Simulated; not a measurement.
# ReBi3: candidate structures, part 4 of 4

Aim: relax 2 candidate structures of ReBi3 by the same steps and rank them by energy.

DFT PBE, scalar-relativistic, plane waves, PAW. Earlier steps stand in the parts before.

### Step 8. Changing settings: dispersion d3bjatm

File input.yaml:

```yaml
crystal:
  lattice:
    - [5.900653566, 0.0, 0.0]
    - [0.0, 5.900653566, 0.0]
    - [0.0, 0.0, 5.900653566]
  atoms:
    - { symbol: Re, position: [0.0, 0.0, 0.0] }
    - { symbol: Re, position: [0.5, 0.5, 0.5] }
    - { symbol: Bi, position: [0.0, 0.5, 0.25] }
    - { symbol: Bi, position: [0.0, 0.5, 0.75] }
    - { symbol: Bi, position: [0.25, 0.0, 0.5] }
    - { symbol: Bi, position: [0.75, 0.0, 0.5] }
    - { symbol: Bi, position: [0.5, 0.75, 0.0] }
    - { symbol: Bi, position: [0.5, 0.25, 0.0] }
basis:
  ecutwfc: 420
kpoints:
  mp_grid: { grid: [6, 6, 6] }
hamiltonian:
  xc: pbe
  dispersion: d3bjatm
scf:
  occupations: { method: gaussian, width: 0.1 }
output:
  forces: true
  eigenvalues: true
  stress: true
relax:
  adjacent_minimum: "off"
  f_tol: 0.01
  max_steps: 80
  cell: { stress_tol: 0.05 }
```

On the command line:

```sh
> dft run input.yaml --threads 1 --pin off --max-ram 2560MiB --backend cpu --events-out ev --progress --plain --runs-dir out
```

Output:

```text
Warning: RAYON_NUM_THREADS=1 ignored (pool sized by the plan → 1); use --threads N
Engine: dft, aarch64-unknown-linux-gnu
Pseudopotentials: kind: paw
Pseudopotential: Re, paw, valence charge 15, recommended cutoff 420 eV (normal), Re.paw
Pseudopotential: Bi, paw, valence charge 15, recommended cutoff 420 eV (normal), Bi.paw
Functional definition: PBE
  parameter kappa = 0.804
  parameter beta = 0.06672455060314922
  exchange = pbe_x(kappa = kappa, mu = beta*pi^2/3)
  correlation = pbe_c(beta = beta)
Crystal: 8 atoms, lattice volume = 205.447 Å³
Basis set: ecut = 420 eV, 3959 PW (Γ), exchange–correlation on 80×80×80 points (8 copies of the dense FFT grid, shifted against one another)
Bands: 72, of which v1, the nominal top of the filled ones, is band 60 counted from 1 (59 counted from 0)
Symmetry: 48 space group operations
Space group: Pm-3n (ITA 223), of the structure as read, at distance tolerance 5.9e-5 Å
k-points: 20 of 216
Non-local potential: Re, projectors of the file, l = 0: 3, l = 1: 2, l = 2: 2, l = 3: 1
Non-local potential: Bi, projectors of the file, l = 0: 2, l = 1: 2, l = 2: 2, l = 3: 2
PAW form: soft (Blöchl's): semilocal exchange-correlation on the pseudo side does not see the compensation charge
PAW one-centre angular grid: Re, 590 points (default); XC on 64 Gauss nodes
PAW one-centre angular grid: Bi, 590 points (default); XC on 64 Gauss nodes
Initial density: superposition of atomic densities (neutral atoms: chi_scale 0, normalization atom), corrected by the library's trained network
Initial wavefunctions: pseudopotential atomic-orbital guess
Functional: x = pbe(κ = 0.804, μ = 0.2195149727645171), c = pbe(β = 0.06672455060314922)
SCF iter   1: F=—  HF=-96111.574953 eV  |F-HF|=—  |Δ(HF+E_count)|=         —  Δρ=5.38e-3  dr2=1.43e-1  ethr=1.77e-3  ⟨swp⟩=6.4  Hψ=5279  notcnv=0
preconditioner: auto → Kerker (q_TF=auto, 2.494 Å⁻¹)  [metal: Δε(μ)=0.042 eV  Ē_g=17.288 eV  σ=0.100 eV  W_gap=0.23  n_scr=56 (ndim 8)  ℏωp=26.4 eV  f_vac=0.000  D(μ)=7.26/eV (n_scr^D=56)]
SCF iter   2: F=—  HF=-96111.568856 eV  |F-HF|=—  |Δ(HF+E_count)|=   6.10e-3  Δρ=3.00e-3  dr2=4.34e-2  ethr=1.19e-4  ⟨swp⟩=1.0  Hψ=1660  notcnv=0
SCF iter   3: F=—  HF=-96111.566175 eV  |F-HF|=—  |Δ(HF+E_count)|=   2.68e-3  Δρ=3.51e-4  dr2=2.15e-4  ethr=3.61e-5  ⟨swp⟩=1.9  Hψ=1486  notcnv=0
SCF iter   4: F=—  HF=-96111.566274 eV  |F-HF|=—  |Δ(HF+E_count)|=   9.89e-5  Δρ=1.15e-4  dr2=3.59e-5  ethr=1.79e-7  ⟨swp⟩=2.1  Hψ=2549  notcnv=0
SCF iter   5: F=—  HF=-96111.566327 eV  |F-HF|=—  |Δ(HF+E_count)|=   5.29e-5  Δρ=3.09e-5  dr2=1.93e-6  ethr=2.99e-8  ⟨swp⟩=1.6  Hψ=1460  notcnv=0
SCF iter   6: F=—  HF=-96111.566327 eV  |F-HF|=—  |Δ(HF+E_count)|=   8.82e-8  Δρ=9.24e-6  dr2=4.62e-7  ethr=1.61e-9  ⟨swp⟩=2.0  Hψ=1777  notcnv=0
SCF iter   7: F=-96111.566327 eV  HF=-96111.566327 eV  |F-HF|=2.56e-9  |Δ(HF+E_count)|=   2.39e-8  Δρ=1.37e-6  dr2=5.89e-9  ethr=8.33e-11  ⟨swp⟩=8.3  Hψ=6292  notcnv=0
SCF 1 converged in 7 iterations: F = -96111.566327 eV  dr2 = 5.89e-9
relax step   1: F+E_penalty+E_count = -96111.56632669 eV  Δ(F+E_penalty+E_count) = +0.000e0 eV  max|allowed force component| = 1.243e-17 eV/Å  Δτ_max = 0.0000 Å  P = -2.971 GPa  Ω = 205.447 Å³  (7 SCF iters, dr2 threshold 1.00e-7 eV, accepted)
Crystal: 8 atoms, lattice volume = 189.191 Å³
Basis set: ecut = 420 eV, 3743 PW (Γ), exchange–correlation on 80×80×80 points (8 copies of the dense FFT grid, shifted against one another)
Initial density: handed on by an earlier stage of this run
Initial wavefunctions: those handed on with the density
iter 1 solved again at ethr=3.32e-4 eV; its pass at ethr=3.10e-3 eV (dr2=3.99e-1 eV) is discarded
SCF iter   1: F=—  HF=-96111.546469 eV  |F-HF|=—  |Δ(HF+E_count)|=         —  Δρ=8.23e-3  dr2=3.91e-1  ethr=3.32e-4  ⟨swp⟩=1.1  Hψ=6614  notcnv=0
preconditioner: auto → Kerker (q_TF=auto, 2.529 Å⁻¹)  [metal: Δε(μ)=0.087 eV  Ē_g=17.536 eV  σ=0.100 eV  W_gap=0.46  n_scr=56 (ndim 8)  ℏωp=27.5 eV  f_vac=0.000  D(μ)=5.83/eV (n_scr^D=32)]
SCF iter   2: F=—  HF=-96111.518684 eV  |F-HF|=—  |Δ(HF+E_count)|=   2.78e-2  Δρ=4.62e-3  dr2=1.32e-1  ethr=3.26e-4  ⟨swp⟩=1.0  Hψ=1440  notcnv=0
SCF iter   3: F=—  HF=-96111.503589 eV  |F-HF|=—  |Δ(HF+E_count)|=   1.51e-2  Δρ=5.63e-4  dr2=5.14e-4  ethr=1.10e-4  ⟨swp⟩=1.3  Hψ=1448  notcnv=0
SCF iter   4: F=—  HF=-96111.503577 eV  |F-HF|=—  |Δ(HF+E_count)|=   1.18e-5  Δρ=1.04e-4  dr2=4.08e-5  ethr=4.29e-7  ⟨swp⟩=2.3  Hψ=2621  notcnv=0
SCF iter   5: F=—  HF=-96111.503572 eV  |F-HF|=—  |Δ(HF+E_count)|=   4.94e-6  Δρ=2.31e-5  dr2=1.21e-6  ethr=3.40e-8  ⟨swp⟩=1.9  Hψ=1545  notcnv=0
SCF iter   6: F=-96111.503572 eV  HF=-96111.503572 eV  |F-HF|=8.35e-8  |Δ(HF+E_count)|=   1.72e-7  Δρ=6.24e-6  dr2=1.33e-7  ethr=6.67e-10  ⟨swp⟩=7.0  Hψ=5716  notcnv=0
SCF 2 converged in 6 iterations: F = -96111.503572 eV  dr2 = 1.33e-7
relax step   2: F+E_penalty+E_count = -96111.50357209 eV  Δ(F+E_penalty+E_count) = +6.275e-2 eV  max|allowed force component| = 4.279e-17 eV/Å  Δτ_max = 0.0000 Å  P = +4.933 GPa  Ω = 189.191 Å³  energy of the carried Pulay correction = +5.329e-3 eV  (6 SCF iters, dr2 threshold 8.00e-7 eV, rejected (line search))
Crystal: 8 atoms, lattice volume = 199.020 Å³
Basis set: ecut = 420 eV, 3887 PW (Γ), exchange–correlation on 80×80×80 points (8 copies of the dense FFT grid, shifted against one another)
iter 1 solved again at ethr=1.70e-4 eV; its pass at ethr=3.10e-3 eV (dr2=2.04e-1 eV) is discarded
SCF iter   1: F=—  HF=-96111.655509 eV  |F-HF|=—  |Δ(HF+E_count)|=         —  Δρ=5.76e-3  dr2=2.07e-1  ethr=1.70e-4  ⟨swp⟩=1.1  Hψ=6571  notcnv=0
preconditioner: auto → Kerker (q_TF=auto, 2.508 Å⁻¹)  [metal: Δε(μ)=0.034 eV  Ē_g=17.426 eV  σ=0.100 eV  W_gap=0.19  n_scr=56 (ndim 8)  ℏωp=26.8 eV  f_vac=0.000  D(μ)=6.98/eV (n_scr^D=56)]
SCF iter   2: F=—  HF=-96111.642165 eV  |F-HF|=—  |Δ(HF+E_count)|=   1.33e-2  Δρ=3.16e-3  dr2=6.63e-2  ethr=1.70e-4  ⟨swp⟩=1.0  Hψ=1440  notcnv=0
SCF iter   3: F=—  HF=-96111.635318 eV  |F-HF|=—  |Δ(HF+E_count)|=   6.85e-3  Δρ=3.53e-4  dr2=2.48e-4  ethr=5.53e-5  ⟨swp⟩=1.1  Hψ=1443  notcnv=0
SCF iter   4: F=—  HF=-96111.635336 eV  |F-HF|=—  |Δ(HF+E_count)|=   1.75e-5  Δρ=6.05e-5  dr2=7.05e-6  ethr=2.07e-7  ⟨swp⟩=2.2  Hψ=2633  notcnv=0
SCF iter   5: F=—  HF=-96111.635324 eV  |F-HF|=—  |Δ(HF+E_count)|=   1.23e-5  Δρ=1.38e-5  dr2=3.06e-7  ethr=5.87e-9  ⟨swp⟩=2.0  Hψ=1783  notcnv=0
SCF iter   6: F=—  HF=-96111.635324 eV  |F-HF|=—  |Δ(HF+E_count)|=   9.14e-8  Δρ=4.59e-6  dr2=8.12e-8  ethr=2.55e-10  ⟨swp⟩=2.8  Hψ=2699  notcnv=0
SCF iter   7: F=—  HF=-96111.635324 eV  |F-HF|=—  |Δ(HF+E_count)|=   3.20e-9  Δρ=1.03e-6  dr2=2.15e-9  ethr=6.77e-11  ⟨swp⟩=2.5  Hψ=2128  notcnv=0
SCF iter   8: F=—  HF=-96111.635324 eV  |F-HF|=—  |Δ(HF+E_count)|=  6.40e-10  Δρ=2.62e-7  dr2=2.23e-10  ethr=1.79e-12  ⟨swp⟩=2.4  Hψ=2218  notcnv=0
SCF iter   9: F=-96111.635324 eV  HF=-96111.635324 eV  |F-HF|=0.00e0  |Δ(HF+E_count)|=  1.46e-11  Δρ=6.44e-8  dr2=1.57e-11  ethr=1.00e-12  ⟨swp⟩=4.5  Hψ=5070  notcnv=0
SCF 3 converged in 9 iterations: F = -96111.635324 eV  dr2 = 1.57e-11
relax step   3: F+E_penalty+E_count = -96111.63532378 eV  Δ(F+E_penalty+E_count) = -6.900e-2 eV  max|allowed force component| = 6.426e-17 eV/Å  Δτ_max = 0.0000 Å  P = -0.283 GPa  Ω = 199.020 Å³  energy of the carried Pulay correction = +2.055e-3 eV  (9 SCF iters, accepted)
Crystal: 8 atoms, lattice volume = 198.367 Å³
iter 1 solved again at ethr=6.66e-7 eV; its pass at ethr=3.10e-3 eV (dr2=7.99e-4 eV) is discarded
SCF iter   1: F=—  HF=-96111.636199 eV  |F-HF|=—  |Δ(HF+E_count)|=         —  Δρ=3.52e-4  dr2=7.76e-4  ethr=6.66e-7  ⟨swp⟩=2.0  Hψ=5959  notcnv=0
preconditioner: auto → Kerker (q_TF=auto, 2.509 Å⁻¹)  [metal: Δε(μ)=0.006 eV  Ē_g=17.398 eV  σ=0.100 eV  W_gap=0.04  n_scr=56 (ndim 8)  ℏωp=26.9 eV  f_vac=0.000  D(μ)=7.37/eV (n_scr^D=56)]
SCF iter   2: F=—  HF=-96111.636149 eV  |F-HF|=—  |Δ(HF+E_count)|=   5.04e-5  Δρ=1.95e-4  dr2=2.51e-4  ethr=6.47e-7  ⟨swp⟩=1.0  Hψ=1440  notcnv=0
SCF iter   3: F=—  HF=-96111.636118 eV  |F-HF|=—  |Δ(HF+E_count)|=   3.05e-5  Δρ=2.15e-5  dr2=1.18e-6  ethr=2.09e-7  ⟨swp⟩=1.1  Hψ=1442  notcnv=0
SCF iter   4: F=—  HF=-96111.636076 eV  |F-HF|=—  |Δ(HF+E_count)|=   4.19e-5  Δρ=5.10e-6  dr2=5.50e-8  ethr=9.86e-10  ⟨swp⟩=2.3  Hψ=2014  notcnv=0
iter 5 did not close the SCF: its close was put off for the readings that it lacked (scf_convergence_deferred on its scf_iter line)
SCF iter   5: F=-96111.636076 eV  HF=-96111.636076 eV  |F-HF|=5.82e-10  |Δ(HF+E_count)|=   9.78e-9  Δρ=1.22e-6  dr2=2.25e-9  ethr=4.59e-11  ⟨swp⟩=2.4  Hψ=2235  notcnv=0
SCF iter   6: F=-96111.636076 eV  HF=-96111.636076 eV  |F-HF|=1.02e-10  |Δ(HF+E_count)|=  5.24e-10  Δρ=3.55e-7  dr2=3.38e-10  ethr=1.87e-12  ⟨swp⟩=1.4  Hψ=3788  notcnv=0
SCF 4 converged in 6 iterations: F = -96111.636076 eV  dr2 = 3.38e-10
relax step   4: F+E_penalty+E_count = -96111.63607641 eV  Δ(F+E_penalty+E_count) = -7.526e-4 eV  max|allowed force component| = 3.614e-17 eV/Å  Δτ_max = 0.0000 Å  P = +0.019 GPa  Ω = 198.367 Å³  energy of the carried Pulay correction = +2.268e-3 eV  (6 SCF iters, dr2 threshold 2.00e-7 eV, accepted)
Initial wavefunctions: pseudopotential atomic-orbital guess (no wavefunctions were taken with the density)
iter 1 solved again at ethr=4.17e-8 eV; its pass at ethr=3.10e-3 eV (dr2=5.01e-5 eV) is discarded
SCF iter   1: F=—  HF=-96111.633800 eV  |F-HF|=—  |Δ(HF+E_count)|=         —  Δρ=6.99e-5  dr2=1.62e-6  ethr=4.17e-8  ⟨swp⟩=4.0  Hψ=9669  notcnv=0
preconditioner: auto → Kerker (q_TF=auto, 2.509 Å⁻¹)  [metal: Δε(μ)=0.006 eV  Ē_g=17.401 eV  σ=0.100 eV  W_gap=0.03  n_scr=56 (ndim 8)  ℏωp=26.9 eV  f_vac=0.000  D(μ)=7.36/eV (n_scr^D=56)]
SCF iter   2: F=—  HF=-96111.633730 eV  |F-HF|=—  |Δ(HF+E_count)|=   7.03e-5  Δρ=3.64e-5  dr2=4.05e-7  ethr=1.35e-9  ⟨swp⟩=2.0  Hψ=2431  notcnv=0
SCF iter   3: F=—  HF=-96111.633730 eV  |F-HF|=—  |Δ(HF+E_count)|=   1.95e-7  Δρ=2.98e-6  dr2=3.78e-9  ethr=3.37e-10  ⟨swp⟩=2.0  Hψ=2633  notcnv=0
SCF iter   4: F=—  HF=-96111.633730 eV  |F-HF|=—  |Δ(HF+E_count)|=   2.43e-9  Δρ=3.86e-7  dr2=1.26e-10  ethr=3.15e-12  ⟨swp⟩=2.0  Hψ=1931  notcnv=0
iter 5 did not close the SCF: its close was put off for the readings that it lacked (scf_convergence_deferred on its scf_iter line)
SCF iter   5: F=-96111.633730 eV  HF=-96111.633730 eV  |F-HF|=2.91e-11  |Δ(HF+E_count)|=  3.93e-10  Δρ=5.78e-8  dr2=6.16e-12  ethr=1.00e-12  ⟨swp⟩=1.0  Hψ=1440  notcnv=0
iter 6 did not close the SCF: its close was put off for the readings that it lacked (scf_convergence_deferred on its scf_iter line)
SCF iter   6: F=-96111.633730 eV  HF=-96111.633730 eV  |F-HF|=1.46e-11  |Δ(HF+E_count)|=  4.37e-11  Δρ=1.29e-8  dr2=5.92e-13  ethr=1.00e-12  ⟨swp⟩=1.0  Hψ=1440  notcnv=0
iter 7 did not close the SCF: its close was put off for the readings that it lacked (scf_convergence_deferred on its scf_iter line)
SCF iter   7: F=-96111.633730 eV  HF=-96111.633730 eV  |F-HF|=1.46e-11  |Δ(HF+E_count)|=    0.00e0  Δρ=2.05e-9  dr2=6.82e-15  ethr=1.00e-12  ⟨swp⟩=1.0  Hψ=1440  notcnv=0
iter 8 did not close the SCF: its close was put off for the readings that it lacked (scf_convergence_deferred on its scf_iter line)
SCF iter   8: F=-96111.633730 eV  HF=-96111.633730 eV  |F-HF|=2.91e-11  |Δ(HF+E_count)|=    0.00e0  Δρ=6.67e-10  dr2=7.55e-16  ethr=1.00e-12  ⟨swp⟩=1.0  Hψ=1440  notcnv=0
SCF iter   9: F=-96111.633730 eV  HF=-96111.633730 eV  |F-HF|=4.37e-11  |Δ(HF+E_count)|=  2.91e-11  Δρ=1.59e-10  dr2=6.94e-17  ethr=1.00e-12  ⟨swp⟩=1.6  Hψ=2991  notcnv=0
SCF 5 converged in 9 iterations: F = -96111.633730 eV  dr2 = 6.94e-17
relax step   5: F+E_penalty+E_count = -96111.63373019 eV  Δ(F+E_penalty+E_count) = +2.346e-3 eV  max|allowed force component| = 2.833e-17 eV/Å  Δτ_max = 0.0000 Å  P = +0.023 GPa  Ω = 198.367 Å³  stress off target by 2.28e-2 GPa  SCF on the basis re-selected at this cell (its energy is not comparable with the rows above)  (9 SCF iters)
basis re-selected at this cell: Δ(F+E_penalty+E_count) = +2.346e-3 eV, ΔP = +0.003 GPa vs the last step (what re-selecting the basis moved, of the pressure what is left beyond the Pulay correction that the steps carried, after the strain that the cell walked since its last selection, with what the two solves' SCF thresholds leave and, on support functions, any second-order correction that the steps lacked; it is no measure of the basis error at this ecutwfc). This SCF's stress stands 2.28e-2 GPa from its target on what of the cell is left free (relax.cell.stress_tol is 5.00e-2 GPa) and its largest allowed force component is 2.83e-17 eV/Å (relax.f_tol is 1.00e-2 eV/Å): within both
SCF converged after 9 iterations
Free energy (F): -96111.633730 eV
Harris-Foulkes:  -96111.633730 eV  (|F-HF|=4.37e-11)
Internal energy: -96111.596907 eV  (E = F + TS)
E sigma→0 (E₀):  -96111.615319 eV
Entropy (-TS):   -0.036823 eV (-4.603 meV/atom)
Fermi energy:    15.152396 eV
--- Per-component energies (eV) ---
  E_band       = -610.654510
  E_kinetic    = 2892.477509
  E_local      = -9803.291945  (includes V_loc(G=0)·N_el)
  E_nonlocal   = 3470.609476
  E_hartree    = 3151.778358
  E_xc         = -1713.316883
  E_vxc        = -1471.305120  (∫ρ·V_xc dr)
  E_paw        = -81298.446044  (= ΣΔE_a)
  E_vpaw       = -2002.698367  (= ΣTr[D̂ρ^β])
  E_aug_tail   = -0.002778  (compensation charges beyond the density's cutoff)
  E_ewald      = -12807.198034
  E_disp       = -4.206565  (pairwise vdW)
  E_smearing   = -0.036823  (= −TS)
  E_closure    = -0.000000  (closes the sum)
  Σ components = -96111.633730   (vs F -96111.633730, Δ=0.00e0)
--- Forces (eV/Å), atoms counted from 1 ---
  atom   1  Re    -0.00000000    -0.00000000    -0.00000000
  atom   2  Re    -0.00000000    -0.00000000     0.00000000
  atom   3  Bi     0.00000000    -0.00000000    -0.00000000
  atom   4  Bi     0.00000000     0.00000000     0.00000000
  atom   5  Bi     0.00000000    -0.00000000     0.00000000
  atom   6  Bi    -0.00000000     0.00000000    -0.00000000
  atom   7  Bi     0.00000000    -0.00000000    -0.00000000
  atom   8  Bi     0.00000000     0.00000000     0.00000000
  max |Σ_I F_I| component: 6.94e-18 eV/Å
--- Stress (GPa, compression-positive) ---
        0.022808       0.000000      -0.000000
        0.000000       0.022808      -0.000000
       -0.000000      -0.000000       0.022808
  P = ⅓ Tr σ = 0.0228 GPa (0.228 kbar)
--- Band table (eV; the first three rows and the last of 20) ---
  k-point 0: bands = ["-64.5527", "-64.5527", "-26.4384", "-26.4384", "-26.4384", "-26.4381", "-26.4381", "-26.4381", "-8.5381", "-8.5250", "-8.5250", "-8.2394", "-8.2394", "-8.2394", "-8.1421", "-8.1421", "-8.1421", "-8.0403", "-7.9922", "-7.9922", "-7.9922", "-7.9814", "-7.9814", "-7.9649", "-7.9313", "-7.9313", "-7.9313", "-7.9041", "-7.9041", "-7.9041", "-7.8946", "-7.8946", "-7.8946", "-7.8911", "-7.8911", "-7.7467", "-7.7467", "-7.7467", "0.7453", "3.2144", "3.2144", "5.6577", "5.6577", "5.6577", "9.7147", "9.7147", "9.8566", "10.6929", "10.6929", "10.6929", "12.0101", "12.0101", "12.0101", "13.5876", "13.5876", "13.5876", "14.6002", "14.6002", "14.6002", "14.9627", "14.9627", "15.3536", "15.4228", "15.4228", "16.4392", "17.6730", "17.6730", "17.6730", "18.4814", "18.4814", "18.4814", "19.9010"]
  k-point 1: bands = ["-64.5527", "-64.5527", "-26.4384", "-26.4384", "-26.4384", "-26.4381", "-26.4381", "-26.4381", "-8.5338", "-8.5256", "-8.4773", "-8.2356", "-8.2299", "-8.2299", "-8.1517", "-8.1340", "-8.1340", "-8.0346", "-7.9955", "-7.9955", "-7.9914", "-7.9798", "-7.9785", "-7.9618", "-7.9333", "-7.9295", "-7.9295", "-7.9177", "-7.9177", "-7.9124", "-7.9100", "-7.9001", "-7.9001", "-7.8847", "-7.8805", "-7.7996", "-7.7450", "-7.7450", "0.8631", "2.9807", "3.3201", "5.3457", "5.6730", "5.6730", "9.3074", "9.7413", "10.4222", "10.4222", "10.4543", "11.5230", "12.1029", "12.3907", "12.3907", "13.3213", "13.4695", "13.6596", "13.6596", "14.5759", "14.5759", "14.9899", "14.9962", "15.3872", "15.3929", "16.1856", "16.9113", "17.6269", "17.6269", "17.6679", "17.7486", "17.7486", "18.2549", "19.9107"]
  k-point 2: bands = ["-64.5527", "-64.5527", "-26.4384", "-26.4384", "-26.4384", "-26.4383", "-26.4382", "-26.4382", "-8.5316", "-8.5271", "-8.3368", "-8.2236", "-8.2123", "-8.2123", "-8.1746", "-8.1048", "-8.1048", "-8.0197", "-8.0065", "-8.0065", "-7.9920", "-7.9763", "-7.9737", "-7.9588", "-7.9588", "-7.9568", "-7.9412", "-7.9387", "-7.9264", "-7.9254", "-7.9254", "-7.9244", "-7.9044", "-7.9044", "-7.8774", "-7.8742", "-7.7419", "-7.7419", "1.2089", "2.4055", "3.6309", "4.7342", "5.7046", "5.7046", "9.1197", "9.6853", "10.0624", "10.0624", "11.7117", "12.3633", "12.3654", "12.6123", "12.9894", "12.9894", "13.1545", "13.8825", "13.8825", "14.5289", "14.5289", "14.7511", "15.2084", "15.3345", "15.4615", "16.1811", "16.4959", "16.4959", "17.6711", "17.7683", "17.9233", "17.9974", "17.9974", "18.6484"]
  k-point 19: bands = ["-64.5527", "-64.5527", "-26.4383", "-26.4383", "-26.4383", "-26.4383", "-26.4383", "-26.4383", "-8.1468", "-8.1468", "-8.1468", "-8.1468", "-8.1468", "-8.1468", "-8.0732", "-8.0732", "-8.0732", "-8.0732", "-8.0732", "-8.0732", "-8.0654", "-8.0654", "-8.0654", "-8.0654", "-8.0218", "-8.0218", "-7.9650", "-7.9650", "-7.9650", "-7.9650", "-7.9650", "-7.9650", "-7.9213", "-7.9213", "-7.9213", "-7.9213", "-7.9213", "-7.9213", "3.3973", "3.3973", "3.3973", "3.3973", "3.3973", "3.3973", "8.9674", "8.9674", "13.0481", "13.0481", "13.0481", "13.0481", "13.7961", "13.7961", "13.7961", "13.7961", "13.7961", "13.7961", "13.8868", "13.8868", "13.8868", "13.8868", "13.8868", "13.8868", "16.9728", "16.9728", "16.9728", "16.9728", "16.9728", "16.9728", "18.6820", "18.6820", "18.6820", "18.6820"]
--- Relaxed structure (4 steps of the walk, 3 accepted, 1 SCFs on fresh bases) ---
  F+E_penalty+E_count = -96111.63373019 eV   max|allowed force component| = 2.833e-17 eV/Å   (the final SCF, on the basis selected at the relaxed cell)
  cell:  # Å, volume = 198.3666 Å³
    - [5.832072034907148, 4.172848212839011e-34, -4.81482486096809e-34]
    - [4.172848212839011e-34, 5.832072034907148, 0.0]
    - [-4.49383653690355e-34, 0.0, 5.832072034907148]
  atoms:
    - { symbol: Re, position: [-6.474463544488715e-36, 1.1846608167556784e-36, -1.5193407784400186e-36] }
    - { symbol: Re, position: [0.5, 0.5, 0.5] }
    - { symbol: Bi, position: [-6.389465458981583e-36, 0.5, 0.25] }
    - { symbol: Bi, position: [-9.789388879266959e-36, 0.5, 0.75] }
    - { symbol: Bi, position: [0.25, -1.0587574025982368e-35, 0.5] }
    - { symbol: Bi, position: [0.75, -1.917769304254698e-36, 0.5] }
    - { symbol: Bi, position: [0.5, 0.75, 2.7305634969166766e-36] }
    - { symbol: Bi, position: [0.5, 0.25, 1.0624760688388035e-38] }
```

It took 2 min on 1 thread of Arm Neoverse V1, shared host; peak memory 0.56 GiB.

| run | ending | energy change | pressure (GPa) | gap (eV) | force (eV/Å) | cycles | time |
| --- | --- | --- | --- | --- | --- | --- | --- |
| step 7 | converged | 0 | 0.0 | 0.00 | 0.00 | - | 92 s |
| variant | converged | -516.9 meV/atom (offset of the dispersion model) | 0.0 | 0.00 | 0.00 | - | 2 min |

Changing the dispersion term moves the energy by -516.9 meV/atom, and the final volume goes from 205.59 to 198.37 Å³. The dispersion term adds attraction between atoms.

### Step 9. What came out

The summary covers parts 1 to 4.

Formation energies count from the elements, computed with the same settings in runs not shown here.

| candidate | start | space group at the end | atoms | volume (Å³/atom) | energy above the lowest (meV/atom) | gap on the mesh (eV) | formation energy (eV/atom) |
| --- | --- | --- | --- | --- | --- | --- | --- |
| B | A15 type (Pm-3n, No. 223) | Pm-3n | 8 | 25.70 | 0.0 | 0.00 | +0.996 |
| A | Cu3Au (L1_2) type (Pm-3m, No. 221) | Pm-3m | 4 | 25.81 | 125.7 | 0.00 | +1.122 |

What this shows: The lowest is B, in Pm-3n; A follows 126 meV/atom higher. The ranking holds among these candidates alone. The lowest formation energy here, +1.00 eV/atom, is positive, so the elements lie lower than the structures tried; another structure of the compound can lie lower. Spin-orbit coupling is left out for Bi, Re.
